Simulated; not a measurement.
**LuH3: a trial structure relaxed**

Aim: relax a trial structure of LuH3 and see where it ends.

Computed with an electronic-structure code (DFT PBE, scalar-relativistic, plane waves, PAW, unless a step's input says otherwise).

### Step 1. The system as given

It takes space group P6/mmm (No. 191, hexagonal). The conventional cell has a = 3.805 Å, b = 3.805 Å, c = 6.963 Å, α = 90.00°, β = 90.00°, γ = 120.00°. Lu (site symmetry 6/mmm) has 12 H at 3.31 Å and 8 Lu at 3.48 to 3.80 Å as nearest neighbours. Lu (site symmetry 6/mmm) is surrounded by 12 H at 2.05 Å. Around H (site symmetry 2mm) lie 5 H at 1.53 to 1.90 Å and 2 Lu at 2.05 Å.

As a file:

```
CELL_PARAMETERS angstrom
3.80475 0.00000 0.00000
-1.90237 3.29501 0.00000
0.00000 0.00000 6.96296
ATOMIC_POSITIONS crystal
Lu 0.00000 0.00000 0.50000
Lu 0.00000 0.00000 0.00000
H 0.50000 0.00000 0.88983
H 0.00000 0.50000 0.88983
H 0.50000 0.50000 0.88983
H 0.50000 0.00000 0.11017
H 0.00000 0.50000 0.11017
H 0.50000 0.50000 0.11017
```

Recipe of the guess: random cell by space group and Wyckoff sites (P6/mmm, No. 191). Lengths come from tabulated atomic sizes and are only a guess.

### Step 2. The guess as it stands, on a coarse mesh

input.yaml reads:

```yaml
crystal:
  lattice:
    - [3.80474993, 0.0, 0.0]
    - [-1.90237497, 3.29501009, 0.0]
    - [0.0, 0.0, 6.9629591]
  atoms:
    - { symbol: Lu, position: [0.0, 0.0, 0.5] }
    - { symbol: Lu, position: [0.0, 0.0, 0.0] }
    - { symbol: H, position: [0.5, 0.0, 0.88983285] }
    - { symbol: H, position: [0.0, 0.5, 0.88983285] }
    - { symbol: H, position: [0.5, 0.5, 0.88983285] }
    - { symbol: H, position: [0.5, 0.0, 0.11016715] }
    - { symbol: H, position: [0.0, 0.5, 0.11016715] }
    - { symbol: H, position: [0.5, 0.5, 0.11016715] }
basis:
  ecutwfc: 420
kpoints:
  mp_grid: { grid: [6, 6, 4] }
hamiltonian:
  xc: pbe
scf:
  occupations: { method: gaussian, width: 0.1 }
  lower_state_search: "off"
output:
  forces: true
  stress: true
  eigenvalues: true
```

Command:

```
dft run input.yaml --threads 1 --pin off --max-ram 2560MiB --backend cpu --events-out ev --progress --plain --runs-dir out
```

Output, shortened:

```text
[...]
SCF converged after 10 iterations
Free energy (F): -29556.153955 eV
[...]
E sigma→0 (E₀):  -29556.145187 eV
Entropy (-TS):   -0.017536 eV (-2.192 meV/atom)
Fermi energy:    9.260632 eV
[...]
--- Forces (eV/Å), atoms counted from 1 ---
  atom   1  Lu     0.00000000    -0.00000000     0.00000000
  atom   2  Lu    -0.00000000     0.00000000     0.00000000
  atom   3  H      0.00000000    -0.00000000     0.06843555
  atom   4  H      0.00000000    -0.00000000     0.06843555
  atom   5  H      0.00000000    -0.00000000     0.06843555
  atom   6  H      0.00000000    -0.00000000    -0.06843555
  atom   7  H      0.00000000     0.00000000    -0.06843555
  atom   8  H      0.00000000     0.00000000    -0.06843555
[...]
--- Stress (GPa, compression-positive) ---
        7.434140       0.000000       0.000000
       -0.000000       7.434140       0.000000
        0.000000       0.000000      -7.703516
  P = ⅓ Tr σ = 2.3883 GPa (23.883 kbar)
--- Band table (eV; the first three rows and the last of 21) ---
[...]
```

It took 5.2 s on 1 thread of Arm Neoverse V1, shared host; peak memory 0.35 GiB.

From the probe: pressure 2.4 GPa, largest force 0.07 eV/Å, gap on this mesh none (metal). A guess like this is first relaxed loosely on the coarse mesh.

### Step 3. Rough relaxation on the coarse mesh

input.yaml: that of step 2 with these lines changed.

```diff
@@ -27 +27,6 @@
   eigenvalues: true
+relax:
+  adjacent_minimum: "off"
+  f_tol: 0.04
+  max_steps: 70
+  cell: { stress_tol: 0.4 }
```

Command:

```
dft run input.yaml --threads 1 --pin off --max-ram 2560MiB --backend cpu --events-out ev --progress --plain --runs-dir out
```

Output:

```text
Warning: RAYON_NUM_THREADS=1 ignored (pool sized by the plan → 1); use --threads N
Engine: dft, aarch64-unknown-linux-gnu
Pseudopotentials: kind: paw
Pseudopotential: Lu, paw, valence charge 25, recommended cutoff 420 eV (normal), Lu.paw
Pseudopotential: H, paw, valence charge 1, recommended cutoff 420 eV (normal), H.paw
Functional definition: PBE
  parameter kappa = 0.804
  parameter beta = 0.06672455060314922
  exchange = pbe_x(kappa = kappa, mu = beta*pi^2/3)
  correlation = pbe_c(beta = beta)
Crystal: 8 atoms, lattice volume = 87.292 Å³
Basis set: ecut = 420 eV, 1715 PW (Γ), exchange–correlation on 54×54×96 points (8 copies of the dense FFT grid, shifted against one another)
Bands: 36, of which v1, the nominal top of the filled ones, is band 28 counted from 1 (27 counted from 0)
Symmetry: 24 space group operations
Space group: P6/mmm (ITA 191), of the structure as read, at distance tolerance 4.4e-5 Å
k-points: 21 of 144
Non-local potential: Lu, projectors of the file, l = 0: 3, l = 1: 2, l = 2: 2, l = 3: 3
Non-local potential: H, projectors of the file, l = 0: 2, l = 1: 1
PAW form: soft (Blöchl's): semilocal exchange-correlation on the pseudo side does not see the compensation charge
PAW one-centre angular grid: Lu, 590 points (default); XC on 64 Gauss nodes
PAW one-centre angular grid: H, 110 points (default); XC on 64 Gauss nodes
Initial density: superposition of atomic densities (neutral atoms: chi_scale 0, normalization atom), corrected by the library's trained network
Initial wavefunctions: pseudopotential atomic-orbital guess
Functional: x = pbe(κ = 0.804, μ = 0.2195149727645171), c = pbe(β = 0.06672455060314922)
SCF iter   1: F=—  HF=-29556.230591 eV  |F-HF|=—  |Δ(HF+E_count)|=         —  Δρ=1.04e-2  dr2=4.54e-1  ethr=1.77e-3  ⟨swp⟩=6.4  Hψ=3372  notcnv=0
preconditioner: auto → Kerker (q_TF=auto, 2.534 Å⁻¹)  [metal: Δε(μ)=0.050 eV  Ē_g=12.459 eV  σ=0.100 eV  W_gap=0.28  n_scr=22 (ndim 8)  ℏωp=28.7 eV  f_vac=0.000  D(μ)=2.81/eV (n_scr^D=22)]
SCF iter   2: F=—  HF=-29556.182864 eV  |F-HF|=—  |Δ(HF+E_count)|=   4.77e-2  Δρ=6.38e-3  dr2=1.80e-1  ethr=8.12e-4  ⟨swp⟩=2.4  Hψ=1532  notcnv=0  defer=12
SCF iter   3: F=—  HF=-29556.172624 eV  |F-HF|=—  |Δ(HF+E_count)|=   1.02e-2  Δρ=4.05e-3  dr2=1.25e-2  ethr=3.21e-4  ⟨swp⟩=2.9  Hψ=1321  notcnv=0  defer=12
SCF iter   4: F=—  HF=-29556.154036 eV  |F-HF|=—  |Δ(HF+E_count)|=   1.86e-2  Δρ=1.58e-3  dr2=1.85e-3  ethr=2.23e-5  ⟨swp⟩=3.3  Hψ=1809  notcnv=0  defer=34
SCF iter   5: F=—  HF=-29556.154183 eV  |F-HF|=—  |Δ(HF+E_count)|=   1.47e-4  Δρ=8.09e-4  dr2=7.82e-4  ethr=3.31e-6  ⟨swp⟩=2.0  Hψ=1266  notcnv=0  defer=34
SCF iter   6: F=—  HF=-29556.154312 eV  |F-HF|=—  |Δ(HF+E_count)|=   1.29e-4  Δρ=7.01e-4  dr2=4.71e-4  ethr=1.40e-6  ⟨swp⟩=3.0  Hψ=1518  notcnv=0  defer=34
SCF iter   7: F=—  HF=-29556.153953 eV  |F-HF|=—  |Δ(HF+E_count)|=   3.59e-4  Δρ=2.81e-4  dr2=5.22e-5  ethr=8.40e-7  ⟨swp⟩=2.4  Hψ=1361  notcnv=0  defer=34
SCF iter   8: F=—  HF=-29556.153955 eV  |F-HF|=—  |Δ(HF+E_count)|=   2.73e-6  Δρ=6.41e-5  dr2=6.44e-6  ethr=9.32e-8  ⟨swp⟩=2.5  Hψ=1541  notcnv=0  defer=34
SCF iter   9: F=—  HF=-29556.153955 eV  |F-HF|=—  |Δ(HF+E_count)|=   1.39e-7  Δρ=2.38e-5  dr2=5.90e-7  ethr=1.15e-8  ⟨swp⟩=2.0  Hψ=1242  notcnv=0  defer=34
SCF iter  10: F=-29556.153955 eV  HF=-29556.153955 eV  |F-HF|=5.87e-8  |Δ(HF+E_count)|=   3.66e-8  Δρ=7.46e-6  dr2=6.49e-8  ethr=1.79e-10  ⟨swp⟩=12.1  Hψ=5483  notcnv=0
SCF 1 converged in 10 iterations: F = -29556.153955 eV  dr2 = 6.49e-8
relax step   1: F+E_penalty+E_count = -29556.15395522 eV  Δ(F+E_penalty+E_count) = +0.000e0 eV  max|allowed force component| = 6.844e-2 eV/Å  Δτ_max = 0.0000 Å  P = +2.388 GPa  Ω = 87.292 Å³  (10 SCF iters, dr2 threshold 1.00e-7 eV, accepted)
Crystal: 8 atoms, lattice volume = 90.019 Å³
Basis set: ecut = 420 eV, 1763 PW (Γ), exchange–correlation on 54×54×96 points (8 copies of the dense FFT grid, shifted against one another)
Initial density: handed on by an earlier stage of this run
Initial wavefunctions: those handed on with the density
iter 1 solved again at ethr=7.44e-4 eV; its pass at ethr=3.10e-3 eV (dr2=4.17e-1 eV) is discarded
SCF iter   1: F=—  HF=-29556.784533 eV  |F-HF|=—  |Δ(HF+E_count)|=         —  Δρ=1.62e-2  dr2=4.19e-1  ethr=7.44e-4  ⟨swp⟩=2.0  Hψ=6230  notcnv=0
preconditioner: auto → Kerker (q_TF=auto, 2.521 Å⁻¹)  [metal: Δε(μ)=0.034 eV  Ē_g=10.173 eV  σ=0.100 eV  W_gap=0.19  n_scr=22 (ndim 8)  ℏωp=26.5 eV  f_vac=0.000  D(μ)=3.33/eV (n_scr^D=22)]
SCF iter   2: F=—  HF=-29556.712500 eV  |F-HF|=—  |Δ(HF+E_count)|=   7.20e-2  Δρ=9.43e-3  dr2=1.59e-1  ethr=7.44e-4  ⟨swp⟩=3.6  Hψ=1264  notcnv=0
SCF iter   3: F=—  HF=-29556.701160 eV  |F-HF|=—  |Δ(HF+E_count)|=   1.13e-2  Δρ=4.91e-3  dr2=1.71e-2  ethr=2.83e-4  ⟨swp⟩=4.1  Hψ=2190  notcnv=0  defer=39
SCF iter   4: F=—  HF=-29556.674546 eV  |F-HF|=—  |Δ(HF+E_count)|=   2.66e-2  Δρ=2.71e-3  dr2=6.17e-3  ethr=3.05e-5  ⟨swp⟩=3.9  Hψ=2125  notcnv=0  defer=39
SCF iter   5: F=—  HF=-29556.675403 eV  |F-HF|=—  |Δ(HF+E_count)|=   8.57e-4  Δρ=1.51e-3  dr2=2.79e-3  ethr=1.10e-5  ⟨swp⟩=3.0  Hψ=2006  notcnv=0  defer=27
SCF iter   6: F=—  HF=-29556.674521 eV  |F-HF|=—  |Δ(HF+E_count)|=   8.82e-4  Δρ=7.43e-4  dr2=7.88e-4  ethr=4.98e-6  ⟨swp⟩=3.0  Hψ=1899  notcnv=0  defer=27
SCF iter   7: F=—  HF=-29556.674157 eV  |F-HF|=—  |Δ(HF+E_count)|=   3.64e-4  Δρ=2.85e-4  dr2=9.45e-5  ethr=1.41e-6  ⟨swp⟩=3.0  Hψ=1727  notcnv=0  defer=27
SCF iter   8: F=—  HF=-29556.674210 eV  |F-HF|=—  |Δ(HF+E_count)|=   5.30e-5  Δρ=1.64e-4  dr2=2.89e-5  ethr=1.69e-7  ⟨swp⟩=3.3  Hψ=1890  notcnv=0  defer=27
SCF iter   9: F=—  HF=-29556.674204 eV  |F-HF|=—  |Δ(HF+E_count)|=   6.71e-6  Δρ=2.65e-5  dr2=6.65e-7  ethr=1.43e-9  ⟨swp⟩=14.4  Hψ=6685  notcnv=0
SCF iter  10: F=-29556.674204 eV  HF=-29556.674204 eV  |F-HF|=7.51e-8  |Δ(HF+E_count)|=   8.75e-8  Δρ=1.18e-5  dr2=1.25e-7  ethr=1.19e-9  ⟨swp⟩=8.7  Hψ=4373  notcnv=0
SCF 2 converged in 10 iterations: F = -29556.674204 eV  dr2 = 1.25e-7
relax step   2: F+E_penalty+E_count = -29556.67420370 eV  Δ(F+E_penalty+E_count) = -5.202e-1 eV  max|allowed force component| = 3.957e-1 eV/Å  Δτ_max = 0.0332 Å  P = -1.289 GPa  Ω = 90.019 Å³  energy of the carried Pulay correction = -3.119e-3 eV  (10 SCF iters, dr2 threshold 8.00e-7 eV, accepted)
Crystal: 8 atoms, lattice volume = 90.819 Å³
Basis set: ecut = 420 eV, 1785 PW (Γ), exchange–correlation on 54×54×96 points (8 copies of the dense FFT grid, shifted against one another)
iter 1 solved again at ethr=6.75e-4 eV; its pass at ethr=3.10e-3 eV (dr2=3.78e-1 eV) is discarded
SCF iter   1: F=—  HF=-29557.247791 eV  |F-HF|=—  |Δ(HF+E_count)|=         —  Δρ=1.43e-2  dr2=3.80e-1  ethr=6.75e-4  ⟨swp⟩=1.7  Hψ=6097  notcnv=0
preconditioner: auto → Kerker (q_TF=auto, 2.517 Å⁻¹)  [metal: Δε(μ)=0.011 eV  Ē_g=7.542 eV  σ=0.100 eV  W_gap=0.06  n_scr=22 (ndim 8)  ℏωp=24.6 eV  f_vac=0.000  D(μ)=3.35/eV (n_scr^D=22)]
SCF iter   2: F=—  HF=-29557.189863 eV  |F-HF|=—  |Δ(HF+E_count)|=   5.79e-2  Δρ=8.90e-3  dr2=1.61e-1  ethr=6.75e-4  ⟨swp⟩=2.6  Hψ=1067  notcnv=0
SCF iter   3: F=—  HF=-29557.163629 eV  |F-HF|=—  |Δ(HF+E_count)|=   2.62e-2  Δρ=2.79e-3  dr2=4.31e-3  ethr=2.88e-4  ⟨swp⟩=3.7  Hψ=1715  notcnv=0  defer=44
SCF iter   4: F=—  HF=-29557.153333 eV  |F-HF|=—  |Δ(HF+E_count)|=   1.03e-2  Δρ=2.34e-3  dr2=3.71e-3  ethr=7.70e-6  ⟨swp⟩=3.9  Hψ=2007  notcnv=0  defer=44
SCF iter   5: F=—  HF=-29557.153745 eV  |F-HF|=—  |Δ(HF+E_count)|=   4.12e-4  Δρ=8.05e-4  dr2=9.84e-4  ethr=6.63e-6  ⟨swp⟩=3.2  Hψ=1998  notcnv=0  defer=44
SCF iter   6: F=—  HF=-29557.153762 eV  |F-HF|=—  |Δ(HF+E_count)|=   1.68e-5  Δρ=5.77e-4  dr2=3.86e-4  ethr=1.76e-6  ⟨swp⟩=3.8  Hψ=1895  notcnv=0  defer=44
SCF iter   7: F=—  HF=-29557.153397 eV  |F-HF|=—  |Δ(HF+E_count)|=   3.65e-4  Δρ=2.58e-4  dr2=7.60e-5  ethr=6.90e-7  ⟨swp⟩=3.6  Hψ=1908  notcnv=0  defer=44
SCF iter   8: F=—  HF=-29557.153408 eV  |F-HF|=—  |Δ(HF+E_count)|=   1.08e-5  Δρ=1.16e-4  dr2=8.10e-6  ethr=1.36e-7  ⟨swp⟩=3.1  Hψ=1885  notcnv=0  defer=44
SCF iter   9: F=—  HF=-29557.153406 eV  |F-HF|=—  |Δ(HF+E_count)|=   1.61e-6  Δρ=2.73e-5  dr2=7.32e-7  ethr=1.43e-9  ⟨swp⟩=15.1  Hψ=7022  notcnv=0
SCF iter  10: F=-29557.153406 eV  HF=-29557.153406 eV  |F-HF|=5.51e-8  |Δ(HF+E_count)|=   6.93e-8  Δρ=9.21e-6  dr2=1.13e-7  ethr=1.31e-9  ⟨swp⟩=6.5  Hψ=3615  notcnv=0
the search or the solves at the SCF's close seem to have found levels that the self-consistency loop had missed (the run counts 2). By its estimate they hold under 1e-12 electrons; where the run keeps them, the occupations were computed again with them
SCF 3 converged in 10 iterations: F = -29557.153406 eV  dr2 = 1.13e-7
relax step   3: F+E_penalty+E_count = -29557.15340610 eV  Δ(F+E_penalty+E_count) = -4.792e-1 eV  max|allowed force component| = 5.268e-1 eV/Å  Δτ_max = 0.0657 Å  P = -1.967 GPa  Ω = 90.819 Å³  energy of the carried Pulay correction = -4.016e-3 eV  (10 SCF iters, dr2 threshold 8.00e-7 eV, accepted)
[... 16 lines left out ...]
relax step   4: F+E_penalty+E_count = -29557.35043096 eV  Δ(F+E_penalty+E_count) = -1.970e-1 eV  max|allowed force component| = 6.209e-1 eV/Å  Δτ_max = 0.1436 Å  P = +2.667 GPa  Ω = 89.425 Å³  energy of the carried Pulay correction = -2.448e-3 eV  (11 SCF iters, dr2 threshold 8.00e-7 eV, accepted)
[... 15 lines left out ...]
relax step   5: F+E_penalty+E_count = -29557.41609520 eV  Δ(F+E_penalty+E_count) = -6.566e-2 eV  max|allowed force component| = 1.827e-1 eV/Å  Δτ_max = 0.0552 Å  P = -0.241 GPa  Ω = 90.969 Å³  energy of the carried Pulay correction = -4.183e-3 eV  (10 SCF iters, dr2 threshold 8.00e-7 eV, accepted)
[... 15 lines left out ...]
relax step   6: F+E_penalty+E_count = -29557.42915788 eV  Δ(F+E_penalty+E_count) = -1.306e-2 eV  max|allowed force component| = 2.174e-2 eV/Å  Δτ_max = 0.0274 Å  P = -0.037 GPa  Ω = 92.286 Å³  energy of the carried Pulay correction = -5.640e-3 eV  (10 SCF iters, dr2 threshold 8.00e-7 eV, accepted)
Basis set: ecut = 420 eV, 1779 PW (Γ), exchange–correlation on 60×60×90 points (8 copies of the dense FFT grid, shifted against one another)
Initial wavefunctions: pseudopotential atomic-orbital guess (no wavefunctions were taken with the density)
iter 1 solved again at ethr=9.65e-7 eV; its pass at ethr=3.10e-3 eV (dr2=5.40e-4 eV) is discarded
SCF iter   1: F=—  HF=-29557.450024 eV  |F-HF|=—  |Δ(HF+E_count)|=         —  Δρ=8.28e-4  dr2=5.66e-5  ethr=9.65e-7  ⟨swp⟩=3.7  Hψ=5804  notcnv=0
preconditioner: auto → Kerker (q_TF=auto, 2.510 Å⁻¹)  [metal: Δε(μ)=0.049 eV  Ē_g=7.776 eV  σ=0.100 eV  W_gap=0.27  n_scr=22 (ndim 8)  ℏωp=24.4 eV  f_vac=0.000  D(μ)=4.29/eV (n_scr^D=34)]
SCF iter   2: F=—  HF=-29557.451044 eV  |F-HF|=—  |Δ(HF+E_count)|=   1.02e-3  Δρ=4.42e-4  dr2=1.77e-5  ethr=1.01e-7  ⟨swp⟩=2.4  Hψ=1463  notcnv=0
SCF iter   3: F=—  HF=-29557.451345 eV  |F-HF|=—  |Δ(HF+E_count)|=   3.01e-4  Δρ=2.19e-4  dr2=4.98e-6  ethr=3.16e-8  ⟨swp⟩=3.3  Hψ=1777  notcnv=0
SCF iter   4: F=—  HF=-29557.451420 eV  |F-HF|=—  |Δ(HF+E_count)|=   7.52e-5  Δρ=1.77e-5  dr2=1.04e-7  ethr=8.90e-9  ⟨swp⟩=3.1  Hψ=1614  notcnv=0
SCF iter   5: F=—  HF=-29557.451421 eV  |F-HF|=—  |Δ(HF+E_count)|=   4.94e-7  Δρ=8.28e-6  dr2=1.79e-8  ethr=1.87e-10  ⟨swp⟩=3.0  Hψ=1851  notcnv=0
SCF iter   6: F=-29557.451421 eV  HF=-29557.451421 eV  |F-HF|=1.44e-8  |Δ(HF+E_count)|=   1.18e-7  Δρ=3.17e-6  dr2=3.72e-9  ethr=9.14e-12  ⟨swp⟩=8.9  Hψ=4704  notcnv=0
SCF 7 converged in 6 iterations: F = -29557.451421 eV  dr2 = 3.72e-9
relax step   7: F+E_penalty+E_count = -29557.45142067 eV  Δ(F+E_penalty+E_count) = -2.226e-2 eV  max|allowed force component| = 2.339e-2 eV/Å  Δτ_max = 0.0000 Å  P = +0.098 GPa  Ω = 92.286 Å³  stress off target by 1.81e-1 GPa  SCF on the basis re-selected at this cell (its energy is not comparable with the rows above)  (6 SCF iters)
basis re-selected at this cell: Δ(F+E_penalty+E_count) = -2.226e-2 eV, ΔP = +0.135 GPa vs the last step (what re-selecting the basis moved, of the pressure what is left beyond the Pulay correction that the steps carried, after the strain that the cell walked since its last selection, with what the two solves' SCF thresholds leave and, on support functions, any second-order correction that the steps lacked; it is no measure of the basis error at this ecutwfc). The dense FFT grid was sized anew with the basis: this SCF ran on 30×30×45 points, the steps before it on 27×27×48, so part of this shift can come from that change (see relax.cell in the input reference). This SCF's stress stands 1.81e-1 GPa from its target on what of the cell is left free (relax.cell.stress_tol is 4.00e-1 GPa) and its largest allowed force component is 2.34e-2 eV/Å (relax.f_tol is 4.00e-2 eV/Å): within both
SCF converged after 6 iterations
Free energy (F): -29557.451421 eV
Harris-Foulkes:  -29557.451421 eV  (|F-HF|=1.44e-8)
Internal energy: -29557.429993 eV  (E = F + TS)
E sigma→0 (E₀):  -29557.440707 eV
Entropy (-TS):   -0.021427 eV (-2.678 meV/atom)
Fermi energy:    9.215581 eV
--- Per-component energies (eV) ---
  E_band       = -262.414147
  E_kinetic    = 918.211688
  E_local      = -15639.445752  (includes V_loc(G=0)·N_el)
  E_nonlocal   = 1162.156988
  E_hartree    = 6590.588535
  E_xc         = -489.463958
  E_vxc        = -585.418690  (∫ρ·V_xc dr)
  E_paw        = -14751.498925  (= ΣΔE_a)
  E_vpaw       = 700.908344  (= ΣTr[D̂ρ^β])
  E_aug_tail   = -0.006922  (compensation charges beyond the density's cutoff)
  E_ewald      = -7347.971647
  E_smearing   = -0.021427  (= −TS)
  E_closure    = 0.000000  (closes the sum)
  Σ components = -29557.451421   (vs F -29557.451421, Δ=0.00e0)
--- Forces (eV/Å), atoms counted from 1 ---
  atom   1  Lu     0.00000000     0.00000000     0.00000000
  atom   2  Lu    -0.00000000     0.00000000     0.00000000
  atom   3  H      0.00000000    -0.00000000     0.02338664
  atom   4  H      0.00000000     0.00000000     0.02338664
  atom   5  H      0.00000000     0.00000000     0.02338664
  atom   6  H     -0.00000000     0.00000000    -0.02338664
  atom   7  H     -0.00000000    -0.00000000    -0.02338664
  atom   8  H     -0.00000000     0.00000000    -0.02338664
  max |Σ_I F_I| component: 6.94e-18 eV/Å
--- Stress (GPa, compression-positive) ---
        0.056636      -0.000000       0.000000
        0.000000       0.056636      -0.000000
        0.000000      -0.000000       0.180965
  P = ⅓ Tr σ = 0.0981 GPa (0.981 kbar)
--- Band table (eV; the first three rows and the last of 21) ---
  k-point 0: bands = ["-48.1356", "-47.1686", "-18.8131", "-18.8054", "-18.8054", "-18.0405", "-18.0405", "-17.6372", "-2.8327", "2.0588", "2.0588", "3.0986", "3.1199", "3.1340", "3.1340", "3.1690", "3.1690", "3.1742", "3.9123", "3.9381", "3.9662", "3.9701", "3.9701", "4.0178", "4.0178", "5.5527", "6.5056", "8.6851", "10.2299", "10.2299", "10.9196", "10.9196", "13.3536", "13.8422", "13.8422", "14.2757"]
  k-point 1: bands = ["-48.1354", "-47.1689", "-18.8043", "-18.8043", "-18.7543", "-18.0417", "-18.0417", "-17.7077", "-2.8117", "2.0608", "2.0608", "3.0987", "3.1199", "3.1367", "3.1367", "3.1686", "3.1686", "3.1714", "3.9123", "3.9381", "3.9544", "3.9696", "3.9696", "4.0148", "4.0148", "4.9247", "7.6612", "8.9908", "10.5774", "10.5774", "10.7577", "10.7577", "13.0463", "13.0463", "13.4238", "14.0104"]
  k-point 2: bands = ["-48.1352", "-47.1692", "-18.8033", "-18.8033", "-18.6866", "-18.0430", "-18.0430", "-17.7871", "-2.7909", "2.0620", "2.0620", "3.0987", "3.1199", "3.1394", "3.1394", "3.1682", "3.1682", "3.1697", "3.9123", "3.9381", "3.9389", "3.9690", "3.9690", "4.0119", "4.0119", "4.6000", "9.0357", "9.1421", "10.6189", "10.6189", "11.5480", "11.5480", "11.5929", "11.5929", "12.2457", "13.5015"]
  k-point 20: bands = ["-48.1340", "-47.1665", "-18.8351", "-18.8351", "-18.6802", "-18.1545", "-18.1545", "-17.7730", "0.2130", "0.2130", "2.0194", "3.1020", "3.1144", "3.1384", "3.1384", "3.1605", "3.1605", "3.1748", "3.9502", "3.9792", "3.9792", "4.0009", "4.0207", "4.0207", "4.2035", "6.9556", "6.9556", "8.8519", "10.1505", "10.5367", "10.5367", "10.7451", "10.7451", "11.9971", "12.4231", "12.4231"]
--- Relaxed structure (6 steps of the walk, 6 accepted, 1 SCFs on fresh bases) ---
  F+E_penalty+E_count = -29557.45142067 eV   max|allowed force component| = 2.339e-2 eV/Å   (the final SCF, on the basis selected at the relaxed cell)
  cell:  # Å, volume = 92.2864 Å³
    - [4.16733322702815, 3.1618517908018285e-9, 0.0]
    - [-2.083666616252319, 3.609016439060436, 0.0]
    - [0.0, 0.0, 6.136074045253385]
  atoms:
    - { symbol: Lu, position: [-6.481785707705942e-35, -7.306236841326474e-36, 0.5] }
    - { symbol: Lu, position: [-3.3682061454778256e-35, -4.627283365854189e-35, -3.737039348637293e-19] }
    - { symbol: H, position: [0.49999999999999994, 0.0, 0.9206599086307614] }
    - { symbol: H, position: [0.0, 0.5, 0.9206599086307614] }
    - { symbol: H, position: [0.5, 0.5, 0.9206599086307614] }
    - { symbol: H, position: [0.49999999999999994, 0.0, 0.07934009136923859] }
    - { symbol: H, position: [0.0, 0.5, 0.07934009136923859] }
    - { symbol: H, position: [0.5, 0.5, 0.07934009136923859] }
```

It took 47 s on 1 thread of Arm Neoverse V1, shared host; peak memory 0.38 GiB.

Step by step:

| step | energy from step 1 (eV/cell) | largest force component (eV/Å) | pressure (GPa) | volume (Å³) |
| --- | --- | --- | --- | --- |
| 1 | 0.0000 | 0.0684 | 2.39 | 87.29 |
| 2 | -0.5202 | 0.3957 | -1.29 | 90.02 |
| 3 | -0.9995 | 0.5268 | -1.97 | 90.82 |
| 4 | -1.1965 | 0.6209 | 2.67 | 89.43 |
| 5 | -1.2621 | 0.1827 | -0.24 | 90.97 |
| 6 | -1.2752 | 0.0217 | -0.04 | 92.29 |
| 7 | -1.2975 | 0.0234 | 0.10 | 92.29 |

Step 1 is the start. Step 7 repeats the geometry before it on a plane-wave basis chosen anew for that cell, so its energy need not be comparable with the rows above.

|  | before | after | change |
| --- | --- | --- | --- |
| a (Å) | 3.805 | 4.167 | +9.5 % |
| b (Å) | 3.805 | 4.167 | +9.5 % |
| c (Å) | 6.963 | 6.136 | -11.9 % |
| volume (Å³/atom) | 10.91 | 11.54 | +5.7 % |
| shortest distance (Å) | 1.534 | 0.974 | -36.5 % |
| space group (0.01 Å) | P6/mmm | P6/mmm | same |

Forces and stress were held to the start's 24 operations: a distortion of lower symmetry was not tested.

[end of part 1 of 2]
